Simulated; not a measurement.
# Pd12W5S10: the cost of one run

Computed with an electronic-structure code (DFT PBE+D3(BJ), scalar-relativistic, plane waves, PAW, unless a step's input says otherwise).

4 further runs of the same task are left out: 4 set aside as unsound or not needed.

## (1) The system as given

It takes space group R3m (No. 160, trigonal). The conventional cell has a = 3.157 Å, b = 3.157 Å, c = 18.118 Å, α = 90.00°, β = 90.00°, γ = 120.00°. W (site symmetry 3m) has 6 S at 2.41 Å as nearest neighbours. Around S (site symmetry 3m) lie 3 W at 2.41 Å.

Structure file:

```cif
data_structure
_symmetry_space_group_name_H-M 'R3m:H'
_symmetry_Int_Tables_number 160
_cell_length_a 3.1572
_cell_length_b 3.1572
_cell_length_c 18.1179
_cell_angle_alpha 90.000
_cell_angle_beta 90.000
_cell_angle_gamma 120.000
_cell_volume 156.40
loop_
_atom_site_label
_atom_site_type_symbol
_atom_site_symmetry_multiplicity
_atom_site_Wyckoff_symbol
_atom_site_fract_x
_atom_site_fract_y
_atom_site_fract_z
_atom_site_occupancy
W1 W 3 a 0.00000 0.00000 0.00066 1
S1 S 3 a 0.00000 0.00000 0.24722 1
S2 S 3 a 0.33333 0.66667 0.08749 1
```

It is the result of an earlier relaxation at this level (volume 17.38 Å³/atom; gap on the mesh: 0.91 eV).

## (2) The interface cell

24 atoms of Pd (100) lie on 30 atoms of WS2 (001), repeated as a superlattice. The planes that meet are S and Pd at one interface, S and Pd at the other. The film is shifted by (0.5, 0.5) of the plane's vectors.

The stack as built. Layers, bottom to top:

```
plane  atoms per cell  height over the lowest (Å)
    1              S5                        0.00
    2              W5                        1.57
    3              S5                        3.15
    4              S5                        6.04
    5              W5                        7.61
    6              S5                        9.18
    7             Pd6                       11.25
    8             Pd6                       13.27
    9             Pd6                       15.29
   10             Pd6                       17.31
```

## (3) Relaxing the stack

File input.yaml:

```yaml
crystal:
  lattice:
    - [5.468436245, 0.0, 0.0]
    - [-2.7342181225, 7.8930078453, 0.0]
    - [0.0, 0.0, 19.6452822272]
  atoms:
    - { symbol: S, position: [0.7333333333, 0.8, 0.0254514033] }
    - { symbol: S, position: [0.5333333333, 0.4, 0.0254514033] }
    - { symbol: S, position: [0.1333333333, 0.6, 0.0254514033] }
    - { symbol: S, position: [0.3333333333, 0.0, 0.0254514033] }
    - { symbol: S, position: [-0.0666666667, 0.2, 0.0254514033] }
    - { symbol: W, position: [0.0666666667, 0.8, 0.1055337219] }
    - { symbol: W, position: [-0.1333333333, 0.4, 0.1055337219] }
    - { symbol: W, position: [0.4666666667, 0.6, 0.1055337219] }
    - { symbol: W, position: [-0.3333333333, 0.0, 0.1055337219] }
    - { symbol: W, position: [0.2666666667, 0.2, 0.1055337219] }
    - { symbol: S, position: [-0.2666666667, 0.8, 0.1855543017] }
    - { symbol: S, position: [0.5333333333, 0.4, 0.1855543017] }
    - { symbol: S, position: [0.1333333333, 0.6, 0.1855543017] }
    - { symbol: S, position: [0.3333333333, 0.0, 0.1855543017] }
    - { symbol: S, position: [-0.0666666667, 0.2, 0.1855543017] }
    - { symbol: S, position: [0.4, 0.8, 0.3328690297] }
    - { symbol: S, position: [0.2, 0.4, 0.3328690297] }
    - { symbol: S, position: [-0.2, 0.6, 0.3328690297] }
    - { symbol: S, position: [0.0, 0.0, 0.3328690297] }
    - { symbol: S, position: [-0.4, 0.2, 0.3328690297] }
    - { symbol: W, position: [-0.2666666667, 0.8, 0.4129513483] }
    - { symbol: W, position: [-0.4666666667, 0.4, 0.4129513483] }
    - { symbol: W, position: [0.1333333333, 0.6, 0.4129513483] }
    - { symbol: W, position: [-0.6666666667, 0.0, 0.4129513483] }
    - { symbol: W, position: [-0.0666666667, 0.2, 0.4129513483] }
    - { symbol: S, position: [-0.6, 0.8, 0.4929719281] }
    - { symbol: S, position: [0.2, 0.4, 0.4929719281] }
    - { symbol: S, position: [-0.2, 0.6, 0.4929719281] }
    - { symbol: S, position: [0.0, 0.0, 0.4929719281] }
    - { symbol: S, position: [-0.4, 0.2, 0.4929719281] }
    - { symbol: Pd, position: [0.1, 0.7, 0.5983407376] }
    - { symbol: Pd, position: [0.2666666667, 1.0333333333, 0.5983407376] }
    - { symbol: Pd, position: [0.4333333333, 1.3666666667, 0.5983407376] }
    - { symbol: Pd, position: [0.6, 0.7, 0.5983407376] }
    - { symbol: Pd, position: [0.7666666667, 1.0333333333, 0.5983407376] }
    - { symbol: Pd, position: [0.9333333333, 1.3666666667, 0.5983407376] }
    - { symbol: Pd, position: [-0.2338543262, 0.5331080071, 0.7010067704] }
    - { symbol: Pd, position: [-0.0671876596, 0.8664413404, 0.7010067704] }
    - { symbol: Pd, position: [0.0994790071, 1.1997746738, 0.7010067704] }
    - { symbol: Pd, position: [0.2661456738, 0.5331080071, 0.7010067704] }
    - { symbol: Pd, position: [0.4328123404, 0.8664413404, 0.7010067704] }
    - { symbol: Pd, position: [0.5994790071, 1.1997746738, 0.7010067704] }
    - { symbol: Pd, position: [-0.5677086525, 0.3662160142, 0.8036728032] }
    - { symbol: Pd, position: [-0.4010419858, 0.6995493475, 0.8036728032] }
    - { symbol: Pd, position: [-0.2343753191, 1.0328826809, 0.8036728032] }
    - { symbol: Pd, position: [-0.0677086525, 0.3662160142, 0.8036728032] }
    - { symbol: Pd, position: [0.0989580142, 0.6995493475, 0.8036728032] }
    - { symbol: Pd, position: [0.2656246809, 1.0328826809, 0.8036728032] }
    - { symbol: Pd, position: [-0.9015629787, 0.1993240213, 0.906338836] }
    - { symbol: Pd, position: [-0.734896312, 0.5326573546, 0.906338836] }
    - { symbol: Pd, position: [-0.5682296454, 0.865990688, 0.906338836] }
    - { symbol: Pd, position: [-0.4015629787, 0.1993240213, 0.906338836] }
    - { symbol: Pd, position: [-0.234896312, 0.5326573546, 0.906338836] }
    - { symbol: Pd, position: [-0.0682296454, 0.865990688, 0.906338836] }
basis:
  ecutwfc: 420
kpoints:
  mp_grid: { grid: [7, 5, 2] }
hamiltonian:
  xc: pbe
  dispersion: d3bj
scf:
  occupations: { method: gaussian, width: 0.1 }
output:
  forces: true
  stress: true
  eigenvalues: true
  populations: true
  write_density: true
  write_potential: true
  elf: true
  volumetric_format: npy
relax:
  adjacent_minimum: "off"
  f_tol: 0.02
  max_steps: 70
  cell: { fix: [a, b, gamma, alpha, beta], stress_tol: 0.15 }
```

Run with:

```console
> dft run input.yaml --threads 8 --pin off --max-ram 20480MiB --backend cpu --events-out ev --progress --plain --runs-dir out
```

What time and memory should one allow on 8 threads of Intel Xeon 6975P-C (Granite Rapids), shared host?

About 27 min, with a peak of 16 GiB.
